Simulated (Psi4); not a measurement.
# GeO (SMILES [O]=[Ge]): TPSS/def2-TZVPD (sweep point 3)

Aim: the vertical ionisation energy of GeO at TPSS/def2-TZVPD (sweep point 3), from 2 runs. 

The results are computed with Psi4 1.11.

4 further runs of the same task are left out: 4 set aside as unsound or not needed.

## (1) The system as given

GeO has 2 atoms, charge 0, and is taken as a singlet. SMILES: `[O]=[Ge]`. Geometry: a GFN2-xTB relaxation, a rough one for these elements and not checked as a minimum.

Bond lengths: O1–Ge2 1.576 Å.

## (2) A single-point energy at TPSS/def2-TZVPD (sweep point 3)

File geo.in:

```
memory 1600 mb

molecule m {
  0 1
  O      0.000000     0.000000     0.000000
  Ge     0.000000     0.000000     1.576490
  symmetry c1
}

set globals {
  puream               true
  scf_type             pk
  dft_radial_points    99
  dft_spherical_points 590
  d_convergence        0.0001
  e_convergence        0.0001
}

energy_value, wavefunction = energy("tpss/def2-TZVPD", return_wfn=True)
print_variables()
```

Run with:

```sh
$ psi4 geo.in geo.out -n 1
```

geo.out:

```text
Psi4 1.11 release

   => Loading Basis Set <=

    Name: DEF2-TZVPD
    Role: ORBITAL
    Keyword: BASIS

         ---------------------------------------------------------
                                   SCF
                              RKS Reference
                        1 Threads,   1525 MiB Core
         ---------------------------------------------------------

  ==> Geometry <==

    Molecular point group: c1
    Full point group: C_inf_v

    Geometry (in Angstrom), charge = 0, multiplicity = 1:

       Center              X                  Y                   Z               Mass
    ------------   -----------------  -----------------  -----------------  -----------------
         O            0.000000000000     0.000000000000    -1.296052735868    15.994914619570
         GE           0.000000000000     0.000000000000     0.280437264132    73.921177761000

  Running in c1 symmetry.

  Rotational constants: A = ************  B =      0.51582  C =      0.51582 [cm^-1]
  Rotational constants: A = ************  B =  15463.98357  C =  15463.98357 [MHz]
  Nuclear repulsion =   85.931002373323025

  Charge       = 0
  Multiplicity = 1
  Electrons    = 40
  Nalpha       = 20
  Nbeta        = 20

  ==> Algorithm <==

  SCF Algorithm Type is PK.
  DIIS enabled.
  MOM disabled.
  Fractional occupation disabled.
  Guess Type is SAD.
  Energy threshold   = 1.00e-04
  Density threshold  = 1.00e-04
  Integral threshold = 1.00e-12

  ==> Primary Basis <==

  Basis Set: DEF2-TZVPD
    Blend: DEF2-TZVPD
    Number of shells: 32
    Number of basis functions: 94
    Number of Cartesian functions: 108
    Spherical Harmonics?: true
    Max angular momentum: 3

  ==> DFT Potential <==

   => LibXC <=

    Version 7.1.2

   => Composite Functional: TPSS <=

    TPSS Meta-GGA XC Functional

    Deriv               =              1
    GGA                 =           TRUE
    Meta                =           TRUE

    Exchange Hybrid     =          FALSE
    MP2 Hybrid          =          FALSE

   => Exchange Functionals <=

    1.0000   XC_MGGA_X_TPSS

   => Correlation Functionals <=

    1.0000   XC_MGGA_C_TPSS

   => LibXC Density Thresholds  <==

    XC_MGGA_C_TPSS:  1.00E-15
    XC_MGGA_X_TPSS:  1.00E-15

   => Molecular Quadrature <=

    Radial Scheme          =       TREUTLER
    Pruning Scheme         =           NONE
    Nuclear Scheme         =       TREUTLER

    Blocking Scheme        =         OCTREE
    BS radius alpha        =              1
    Pruning alpha          =              1
    Radial Points          =             99
    Spherical Points       =            590
    Total Points           =         112462
    Total Blocks           =            943
    Max Points             =            256
    Max Functions          =             93
    Weights Tolerance      =       1.00E-15

  ==> Integral Setup <==

  Using in-core PK algorithm.
   Calculation information:
      Number of atoms:                   2
      Number of AO shells:              32
      Number of primitives:             63
      Number of atomic orbitals:       108
      Number of basis functions:        94

      Integral cutoff                 1.00e-12
      Number of threads:                 1

  Performing in-core PK
  Using 19940690 doubles for integral storage.
  We computed 136219 shell quartets total.
  Whereas there are 139656 unique shell quartets.

  ==> DiskJK: Disk-Based J/K Matrices <==

    J tasked:                  Yes
    K tasked:                   No
    wK tasked:                  No
    Memory [MiB]:              595
    Schwarz Cutoff:          1E-12

  Cached 50.1% of DFT collocation blocks in 0.327 [GiB].

  Minimum eigenvalue in the overlap matrix is 8.2951639980E-04.
  Reciprocal condition number of the overlap matrix is 1.5948501045E-04.
    Using symmetric orthogonalization.

  ==> Pre-Iterations <==

  SCF Guess: Superposition of Atomic Densities via on-the-fly atomic UHF (no occupation information).

   -------------------------
    Irrep   Nso     Nmo
   -------------------------
     A         94      94
   -------------------------
    Total      94      94
   -------------------------

  ==> Iterations <==

                        Total Energy        Delta E     RMS |[F,P]|

   @RKS iter SAD: -2148.96677357663111   -2.14897e+03   0.00000e+00
   @RKS iter   1: -2150.79344381235842   -1.82667e+00   3.24420e-02 DIIS/ADIIS
   @RKS iter   2: -2143.13134490115408    7.66210e+00   8.15088e-02 DIIS/ADIIS
   @RKS iter   3: -2151.90822321973656   -8.77688e+00   1.70087e-02 DIIS/ADIIS
   @RKS iter   4: -2150.65724058891192    1.25098e+00   1.89049e-02 DIIS/ADIIS
   @RKS iter   5: -2152.23983672254235   -1.58260e+00   1.33001e-03 DIIS/ADIIS
   @RKS iter   6: -2152.24162832272441   -1.79160e-03   3.91437e-04 DIIS/ADIIS
   @RKS iter   7: -2152.24232893901990   -7.00616e-04   6.61456e-05 DIIS
   @RKS iter   8: -2152.24234928305532   -2.03440e-05   1.31017e-05 DIIS
  Energy and wave function converged.

  ==> Post-Iterations <==

   Electrons on quadrature grid:
      Ntotal   =   39.9999999720 ; deviation = -2.803e-08

    Orbital Energies [Eh]
    ---------------------

    Doubly Occupied:

       1A   -397.733405     2A    -49.311040     3A    -43.849735
       4A    -43.849735     5A    -43.844962     6A    -18.876736
       7A     -6.048591     8A     -4.239785     9A     -4.239785
      10A     -4.228625    11A     -1.124637    12A     -1.116059
      13A     -1.116059    14A     -1.108518    15A     -1.108518
      16A     -0.858678    17A     -0.417627    18A     -0.289285
      19A     -0.289285    20A     -0.267695

    Virtual:

      21A     -0.098263    22A     -0.098263    23A      0.008099
      24A      0.022679    25A      0.081906    26A      0.081906
      27A      0.084555    28A      0.084555    29A      0.089722
      30A      0.110157    31A      0.110157    32A      0.161002
      33A      0.225300    34A      0.301124    35A      0.301124
      36A      0.319773    37A      0.319773    38A      0.339052
      39A      0.394546    40A      0.394546    41A      0.412774
      42A      0.412774    43A      0.422004    44A      0.509435
      45A      0.509435    46A      0.558437    47A      0.639467
      48A      0.732372    49A      0.732372    50A      0.777668
      51A      0.980304    52A      0.980304    53A      0.989699
      54A      0.989699    55A      0.990019    56A      0.990454
      57A      0.990454    58A      1.080563    59A      1.080563
      60A      1.126886    61A      1.240200    62A      1.240200
      63A      1.528033    64A      1.721101    65A      1.721101
      66A      2.041996    67A      2.041996    68A      2.140392
      69A      2.660494    70A      2.660495    71A      2.675185
      72A      2.675185    73A      2.688530    74A      2.763908
      75A      2.763908    76A      2.986265    77A      3.704709
      78A      3.756506    79A      3.756506    80A      4.105170
      81A      5.141641    82A      5.141641    83A      5.196715
      84A      5.196715    85A      5.344465    86A      5.344465
      87A      5.507070    88A      5.747534    89A      6.343798
      90A      6.343799    91A      6.577445    92A      6.577445
      93A      6.939711    94A     43.520366

    Final Occupation by Irrep:
              A
    DOCC [    20 ]
    NA   [    20 ]
    NB   [    20 ]

  @RKS Final Energy: -2152.24234928305532

   => Energetics <=

    Nuclear Repulsion Energy =             85.9310023733230253
    One-Electron Energy =               -3169.1391614150352325
    Two-Electron Energy =                1018.5372016820408589
    DFT Exchange-Correlation Energy =     -87.5713919233834872
    Empirical Dispersion Energy =           0.0000000000000000
    VV10 Nonlocal Energy =                  0.0000000000000000
    Total Energy =                      -2152.2423492830553187

Computation Completed

Properties will be evaluated at   0.000000,   0.000000,   0.000000 [a0]

Properties computed using the SCF density matrix

 Multipole Moments:

 ------------------------------------------------------------------------------------
     Multipole            Electronic (a.u.)      Nuclear  (a.u.)        Total (a.u.)
 ------------------------------------------------------------------------------------

 L = 1.  Multiply by 2.5417464519 to convert [e a0] to [Debye]
 Dipole X            :         -0.0000000            0.0000000           -0.0000000
 Dipole Y            :          0.0000000            0.0000000            0.0000000
 Dipole Z            :          3.7844362           -2.6350897            1.1493464
 Magnitude           :                                                    1.1493464

 ------------------------------------------------------------------------------------

	total time  =         10 seconds =       0.17 minutes

  Variable Map:
  ----------------------------------------------------------------------------
  "CURRENT ENERGY"              =>   -2152.242349283055
  "CURRENT REFERENCE ENERGY"    =>   -2152.242349283055
  "DD SOLVATION ENERGY"         =>       0.000000000000
  "DFT FUNCTIONAL TOTAL ENERGY" =>   -2152.242349283055
  "DFT TOTAL ENERGY"            =>   -2152.242349283055
  "DFT VV10 ENERGY"             =>       0.000000000000
  "DFT XC ENERGY"               =>     -87.571391923383
  "GRID ELECTRONS ALPHA"        =>      19.999999985984
  "GRID ELECTRONS BETA"         =>      19.999999985984
  "GRID ELECTRONS TOTAL"        =>      39.999999971967
  "NUCLEAR REPULSION ENERGY"    =>      85.931002373323
  "ONE-ELECTRON ENERGY"         =>   -3169.139161415035
  "PCM POLARIZATION ENERGY"     =>       0.000000000000
  "PE ENERGY"                   =>       0.000000000000
  "SCF ITERATION ENERGY"        =>   -2152.242349283055
  "SCF ITERATIONS"              =>       8.000000000000
  "SCF TOTAL ENERGY"            =>   -2152.242349283055
  "TWO-ELECTRON ENERGY"         =>    1018.537201682041
  "XC GRID RADIAL POINTS"       =>      99.000000000000
  "XC GRID SPHERICAL POINTS"    =>     590.000000000000
  "XC GRID TOTAL POINTS"        =>  112462.000000000000

  Array Variable Map:
  ----------------------------------------------------------------------------
  "CURRENT DIPOLE"              =>      -0.000000000000 ... 1.149346431253 1 by 3
  "SCF DIPOLE"                  =>      -0.000000000000 ... 1.149346431253 1 by 3
  "SCF TOTAL ENERGIES"          =>   -2148.966773576631 ... -2152.242349283055 1 by 9

    Psi4 run time: 0:00:10.74
```

It took 12 s on 1 thread of Intel Xeon Platinum 8488C (Sapphire Rapids), shared host; peak memory 0.72 GiB.

(Continued in part 2 of 2.)
